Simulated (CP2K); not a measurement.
# GFN1-xTB run of C2H4AlCl (SMILES [Cl][Al]1[CH2][CH2]1)

What is the energy difference between two shapes of C2H4AlCl at GFN1-xTB? 

The results are computed with CP2K 2026.2.

1 further run of the same task is left out (it didn't finish).

### Step 1. Starting point

C2H4AlCl: 8 atoms, total charge 0, spin state singlet. As SMILES, `[Cl][Al]1[CH2][CH2]1`. Geometry: a GFN2-xTB relaxation, a rough one for these elements and not checked as a minimum.

Bond lengths: Cl1–Al2 2.018 Å, Al2–C3 1.940 Å, Al2–C4 1.941 Å, C3–H5 1.088 Å, C3–H6 1.089 Å, C4–H7 1.089 Å, C4–H8 1.089 Å. Angles: Cl1–Al2–C3 154.7°, Cl1–Al2–C4 154.8°, C3–Al2–C4 50.5°, Al2–C3–H5 124.9°, Al2–C3–H6 125.6°, Al2–C4–H7 125.6°, Al2–C4–H8 125.0°, H5–C3–H6 107.3°, H7–C4–H8 107.2°. A long bond or contact: C3–C4 1.657 Å.

### Step 2. A single-point energy at GFN1-xTB

The input, molecule.pdb:

```
HETATM    1 Cl   MOL A   1       0.056  -1.076   3.156  1.00  0.00          CL
HETATM    2 Al   MOL A   1       0.022  -0.426   1.246  1.00  0.00          AL
HETATM    3 C    MOL A   1       0.241   0.890  -0.163  1.00  0.00           C
HETATM    4 C    MOL A   1      -0.256  -0.608  -0.666  1.00  0.00           C
HETATM    5 H    MOL A   1       1.192   1.168  -0.613  1.00  0.00           H
HETATM    6 H    MOL A   1      -0.479   1.663  -0.426  1.00  0.00           H
HETATM    7 H    MOL A   1       0.448  -1.049  -1.370  1.00  0.00           H
HETATM    8 H    MOL A   1      -1.224  -0.563  -1.163  1.00  0.00           H
END
```

The input, mol.inp:

```
&GLOBAL
  PROJECT_NAME mol
  RUN_TYPE ENERGY
  PRINT_LEVEL MEDIUM
&END GLOBAL
&FORCE_EVAL
  METHOD Quickstep
  &DFT
    &QS
      METHOD XTB
      EPS_DEFAULT 1.0E-10
      &XTB
        GFN_TYPE 1
        CHECK_ATOMIC_CHARGES F
      &END XTB
    &END QS
    &POISSON
      PERIODIC NONE
      POISSON_SOLVER ANALYTIC
    &END POISSON
    &SCF
      SCF_GUESS ATOMIC
      EPS_SCF 1.0E-06
      MAX_SCF 150
      ADDED_MOS 2
      &DIAGONALIZATION
        ALGORITHM STANDARD
      &END DIAGONALIZATION
      &MIXING
        METHOD BROYDEN_MIXING
        ALPHA 0.3
        NBUFFER 8
      &END MIXING
      &SMEAR ON
        METHOD FERMI_DIRAC
        ELECTRONIC_TEMPERATURE [K] 300
      &END SMEAR
    &END SCF
    &PRINT
      &MOMENTS
        PERIODIC F
        REFERENCE COM
        MAX_MOMENT 1
      &END MOMENTS
      &MO ON
        ENERGIES T
        OCCUPATION_NUMBERS T
        NDIGITS 6
        &EACH
          QS_SCF 0
        &END EACH
        ADD_LAST NUMERIC
      &END MO
      &HIRSHFELD OFF
      &END HIRSHFELD
    &END PRINT
  &END DFT
  &SUBSYS
    &CELL
      ABC 14.4 14.7 16.5
      PERIODIC NONE
    &END CELL
    &TOPOLOGY
      COORD_FILE_NAME molecule.pdb
      COORD_FILE_FORMAT PDB
      CONN_FILE_FORMAT OFF
      &CENTER_COORDINATES
      &END CENTER_COORDINATES
    &END TOPOLOGY
  &END SUBSYS
&END FORCE_EVAL
```

Run with:

```console
$ OMP_NUM_THREADS=1 cp2k.psmp -i mol.inp -o mol.out
```

What it wrote, cut to the lines that bear on the results:

```text
CP2K| version string:                                       CP2K version 2026.2
[...]
 GLOBAL| Method name                                                        CP2K
[...]
 GLOBAL| Run type                                                         ENERGY
[...]
                             - Atoms:                                          8
[...]
                             - Spherical basis functions:                     34
[...]
 Number of electrons:                                                         22
[...]
     1 NoMix/Diag. 0.30E+00    0.0     0.84208322       -11.8406073742 -1.18E+01
[...]
    53 Broy./Diag. 0.30E+00    0.0     0.00000071       -11.8777604449 -2.71E-07
  *** SCF run converged in    53 steps ***
[...]
  Fermi energy:                                                -0.30190224119818
[...]
 TB_DIPOLE| Moment [Debye]          0.01033578      -0.19066313       0.55565282
 TB_DIPOLE| Derivative [a.u.]       0.00000000       0.00000000       0.00000000
[...]
 ENERGY| Total FORCE_EVAL ( QS ) energy [hartree]            -11.877760444935367
[...]
```

Run time: 0.56 s. Hardware: 1 thread of Arm Neoverse N1, shared host; peak memory 0.15 GiB.

### Step 3. The distorted shape

molecule.pdb: that of step 2 with these lines changed.

```diff
@@ -1,3 +1,3 @@
 HETATM    1 Cl   MOL A   1       0.056  -1.076   3.156  1.00  0.00          CL
-HETATM    2 Al   MOL A   1       0.022  -0.426   1.246  1.00  0.00          AL
+HETATM    2 Al   MOL A   1      -0.022  -0.689   1.527  1.00  0.00          AL
 HETATM    3 C    MOL A   1       0.241   0.890  -0.163  1.00  0.00           C
```

The input, run.inp:

```
&FORCE_EVAL
   METHOD QUICKSTEP
   &DFT
      &QS
         METHOD XTB
         EPS_DEFAULT 1.0E-10
         &XTB
            GFN_TYPE 1
            CHECK_ATOMIC_CHARGES F
         &END XTB
      &END QS
      &POISSON
         PERIODIC NONE
         POISSON_SOLVER ANALYTIC
      &END POISSON
      &SCF
         SCF_GUESS ATOMIC
         EPS_SCF 1.0E-06
         MAX_SCF 150
         ADDED_MOS 2
         &DIAGONALIZATION
            ALGORITHM STANDARD
         &END DIAGONALIZATION
         &MIXING
            METHOD BROYDEN_MIXING
            ALPHA 0.3
            NBUFFER 8
         &END MIXING
         &SMEAR ON
            METHOD FERMI_DIRAC
            ELECTRONIC_TEMPERATURE [K] 300
         &END SMEAR
      &END SCF
      &PRINT
         &MOMENTS
            PERIODIC F
            REFERENCE COM
            MAX_MOMENT 1
         &END MOMENTS
         &MO ON
            ENERGIES T
            OCCUPATION_NUMBERS T
            NDIGITS 6
            &EACH
               QS_SCF 0
            &END EACH
            ADD_LAST NUMERIC
         &END MO
         &HIRSHFELD OFF
         &END HIRSHFELD
      &END PRINT
   &END DFT
   &SUBSYS
      &CELL
         ABC 14.4 14.7 16.5
         PERIODIC NONE
      &END CELL
      &TOPOLOGY
         COORD_FILE_NAME molecule.pdb
         COORD_FILE_FORMAT PDB
         CONN_FILE_FORMAT OFF
         &CENTER_COORDINATES
         &END CENTER_COORDINATES
      &END TOPOLOGY
   &END SUBSYS
&END FORCE_EVAL

&GLOBAL
   PROJECT_NAME run
   RUN_TYPE ENERGY
   PRINT_LEVEL MEDIUM
&END GLOBAL
```

Run with:

```console
$ OMP_NUM_THREADS=1 cp2k.psmp -i run.inp -o run.out
```

What it wrote, cut to the lines that bear on the results:

```text
CP2K| version string:                                       CP2K version 2026.2
[...]
 GLOBAL| Method name                                                        CP2K
[...]
 GLOBAL| Run type                                                         ENERGY
[...]
                             - Atoms:                                          8
[...]
                             - Spherical basis functions:                     34
[...]
 Number of electrons:                                                         22
[...]
     1 NoMix/Diag. 0.30E+00    0.0     1.13240826       -11.6530938576 -1.17E+01
[...]
    44 Broy./Diag. 0.30E+00    0.0     0.00000024       -11.7384439249  6.23E-07
  *** SCF run converged in    44 steps ***
[...]
  Fermi energy:                                                -0.29710561408046
[...]
 TB_DIPOLE| Moment [Debye]         -0.20446187      -1.84748177       2.85393976
 TB_DIPOLE| Derivative [a.u.]       0.00000000       0.00000000       0.00000000
[...]
 ENERGY| Total FORCE_EVAL ( QS ) energy [hartree]            -11.738443924907555
[...]
```

Wall time 0.56 s (1 thread of Arm Neoverse N1, shared host); peak memory 0.15 GiB.

### Step 4. Outcome

Level: GFN1-xTB.

```
                                                  quantity         value
                                 first shape: total energy  -11.87776 Eh
    first shape: dipole moment (from atomic charges alone)        0.59 D
                                  first shape: HOMO energy      -9.75 eV
                                  first shape: LUMO energy      -7.32 eV
                                first shape: HOMO–LUMO gap       2.44 eV
                            first shape: dispersion energy  -5.97 kJ/mol
                             distorted shape: total energy  -11.73844 Eh
distorted shape: dipole moment (from atomic charges alone)        3.41 D
                              distorted shape: HOMO energy      -8.80 eV
                              distorted shape: LUMO energy      -7.37 eV
                            distorted shape: HOMO–LUMO gap       1.43 eV
                        distorted shape: dispersion energy  -6.05 kJ/mol
                    energy change with the atoms displaced      3.791 eV
```

**Reading.** With the atoms displaced the energy rises by 3.79 eV (366 kJ/mol). The first shape isn't relaxed at this level, so the change isn't measured from a minimum. The dipole (first shape) comes from point charges on the atoms alone, without atomic dipoles, so it is partial. The dipole (distorted shape) comes from point charges on the atoms alone, without atomic dipoles, so it is partial.
